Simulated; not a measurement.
A first try at a single point in a Gaussian basis of C2H6BBrN2, SMILES C[NH2+][BH-](Br)C#N, using the program's Python interface.

`energy.py`
```python
# -*- coding: utf-8 -*-
"""Electronic structure of the C2H6BBrN2 molecule."""

import json
import sys

import dft as az
import numpy as np
import pandas as pd

c2h6bbrn2 = (
    az.Crystal.molecule()
    .atom("C", [-1.2163, 0.3855, 0.5646])
    .atom("N", [-0.5101, -0.6205, -0.2374])
    .atom("B", [0.9103, -0.1804, -0.6811])
    .atom("Br", [0.8434, 1.4304, -1.8966])
    .atom("C", [1.8226, 0.1156, 0.5378])
    .atom("N", [2.5031, 0.3362, 1.4473])
    .atom("H", [-0.6712, 0.5978, 1.5099])
    .atom("H", [-2.2242, 0.003, 0.8345])
    .atom("H", [-1.3546, 1.3286, -0.0066])
    .atom("H", [-0.434, -1.5024, 0.3206])
    .atom("H", [-1.0775, -0.8249, -1.092])
    .atom("H", [1.4085, -1.069, -1.3008])
)

setup = (
    c2h6bbrn2.calculation()
    .basis(gaussian="def2-SVP")
    .functional("pbe0", dispersion="d4")
)
print(setup.to_yaml())
try:
    rep = setup.run(threads=1, backend="cpu").report
except az.DftError as error:
    sys.exit(f"{type(error).__name__}: {error}")

for key in ("converged", "free_energy_ev", "reference_energy_ev", "n_frozen", "n_occupied", "n_virtual"):
    print(f"{key:22s} {rep[key]}")

field = rep["mean_field"]
print("<S^2> =", round(abs(field["state"]["spin_squared"]), 4), " all-electron relativity setting:", field["relativity"])
print("passes:", field["passes"])
if "symmetry" in field:
    print("occupied orbitals by irrep:", field["symmetry"]["occupied"])

symbols = [site.symbol for site in c2h6bbrn2.cartesian_sites]
print("forces (eV/A)")
for symbol, f in zip(symbols, rep["forces_ev_ang"]):
    print(f"  {symbol:2s} {f[0]:9.4f} {f[1]:9.4f} {f[2]:9.4f}")

charges = rep["charge_distribution"]
table = pd.DataFrame({"atom": symbols, "mulliken": charges["mulliken_charges_e"], "lowdin": charges["lowdin_charges_e"]})
print(table.round(3).to_string())
print("dipole (e A):", np.round(charges["dipole_moment_e_ang"], 4) + 0.0)
with open("c2h6bbrn2.json", "w") as handle:
    json.dump({k: rep[k] for k in ("free_energy_ev", "reference_energy_ev", "n_occupied", "n_virtual")}, handle, indent=1)
```

```console
$ python energy.py
crystal:
  periodic: [false, false, false]
  atoms:
    - { symbol: C, position_ang: [-1.2163, 0.3855, 0.5646] }
    - { symbol: "N", position_ang: [-0.5101, -0.6205, -0.2374] }
    - { symbol: B, position_ang: [0.9103, -0.1804, -0.6811] }
    - { symbol: Br, position_ang: [0.8434, 1.4304, -1.8966] }
    - { symbol: C, position_ang: [1.8226, 0.1156, 0.5378] }
    - { symbol: "N", position_ang: [2.5031, 0.3362, 1.4473] }
    - { symbol: H, position_ang: [-0.6712, 0.5978, 1.5099] }
    - { symbol: H, position_ang: [-2.2242, 0.003, 0.8345] }
    - { symbol: H, position_ang: [-1.3546, 1.3286, -0.0066] }
    - { symbol: H, position_ang: [-0.434, -1.5024, 0.3206] }
    - { symbol: H, position_ang: [-1.0775, -0.8249, -1.092] }
    - { symbol: H, position_ang: [1.4085, -1.069, -1.3008] }
basis:
  gaussian:
    orbitals: def2-SVP
hamiltonian:
  xc: pbe0
  dispersion: d4

converged              True
free_energy_ev         -75848.21321256875
reference_energy_ev    -75847.95948092623
n_frozen               0
n_occupied             [36, 36]
n_virtual              [96, 96]
<S^2> = 0.0  all-electron relativity setting: none
passes: {'evaluations': 16, 'products': 13}
occupied orbitals by irrep: [{'A': 36}, {'A': 36}]
forces (eV/A)
Traceback (most recent call last):
  File "energy.py", line 49, in <module>
    for symbol, f in zip(symbols, rep["forces_ev_ang"]):
                                  ~~~^^^^^^^^^^^^^^^^^
KeyError: 'forces_ev_ang'
```

Find the fault and give the corrected script.

The fault: the script reads a product that it never asked for. The correction:

```diff
--- before
+++ after
@@ -30,2 +30,3 @@
     .functional("pbe0", dispersion="d4")
+    .forces()
 )
```

The mended script runs so:

Output of `python energy.py`:
```text
crystal:
  periodic: [false, false, false]
  atoms:
    - { symbol: C, position_ang: [-1.2163, 0.3855, 0.5646] }
    - { symbol: "N", position_ang: [-0.5101, -0.6205, -0.2374] }
    - { symbol: B, position_ang: [0.9103, -0.1804, -0.6811] }
    - { symbol: Br, position_ang: [0.8434, 1.4304, -1.8966] }
    - { symbol: C, position_ang: [1.8226, 0.1156, 0.5378] }
    - { symbol: "N", position_ang: [2.5031, 0.3362, 1.4473] }
    - { symbol: H, position_ang: [-0.6712, 0.5978, 1.5099] }
    - { symbol: H, position_ang: [-2.2242, 0.003, 0.8345] }
    - { symbol: H, position_ang: [-1.3546, 1.3286, -0.0066] }
    - { symbol: H, position_ang: [-0.434, -1.5024, 0.3206] }
    - { symbol: H, position_ang: [-1.0775, -0.8249, -1.092] }
    - { symbol: H, position_ang: [1.4085, -1.069, -1.3008] }
basis:
  gaussian:
    orbitals: def2-SVP
hamiltonian:
  xc: pbe0
  dispersion: d4
output:
  forces: true

converged              True
free_energy_ev         -75848.21321256875
reference_energy_ev    -75847.95948092623
n_frozen               0
n_occupied             [36, 36]
n_virtual              [96, 96]
<S^2> = 0.0  all-electron relativity setting: none
passes: {'evaluations': 16, 'products': 13}
occupied orbitals by irrep: [{'A': 36}, {'A': 36}]
forces (eV/A)
  C    -1.1277    0.3791    0.7396
  N    -0.9848   -0.3671    0.1030
  B     1.1553    0.1379   -0.7701
  Br   -0.3247   -0.0177    0.0366
  C    -0.2298    0.1392    0.3129
  N     0.2487    0.0197    0.3524
  H    -0.0081   -0.1085   -0.5542
  H     0.3149    0.1285   -0.0661
  H     0.3408   -0.4685    0.1324
  H    -0.0159    0.6724   -0.6626
  H     0.6032    0.0155    0.7147
  H     0.0281   -0.5305   -0.3386
   atom  mulliken  lowdin
0     C    -0.036   0.071
1     N    -0.085   0.467
2     B    -0.101  -0.780
3    Br    -0.246   0.174
4     C    -0.113  -0.206
5     N    -0.089   0.079
6     H     0.114   0.032
7     H     0.067   0.007
8     H     0.109   0.021
9     H     0.200   0.081
10    H     0.199   0.074
11    H    -0.018  -0.021
dipole (e A): [-1.5164 -0.7258  0.0624]
```

File `c2h6bbrn2.json` afterwards:
```json
{
 "free_energy_ev": -75848.21321256875,
 "reference_energy_ev": -75847.95948092623,
 "n_occupied": [
  36,
  36
 ],
 "n_virtual": [
  96,
  96
 ]
}
```

Caveats:
- Total energies depend on the basis set; only differences at equal settings carry meaning.
- The geometry is a force-field or estimated start, not a minimum of this method, and the basis set is short of its limit.
- The Löwdin charges here are taken after orthogonalising the functions within each atom; they differ from plain Löwdin charges, and their signs can be unphysical.
- Total less reference energy is the dispersion correction.
- Finished in 9 s on 1 thread of Arm Neoverse V1 (shared host), peak memory 0.43 GiB.
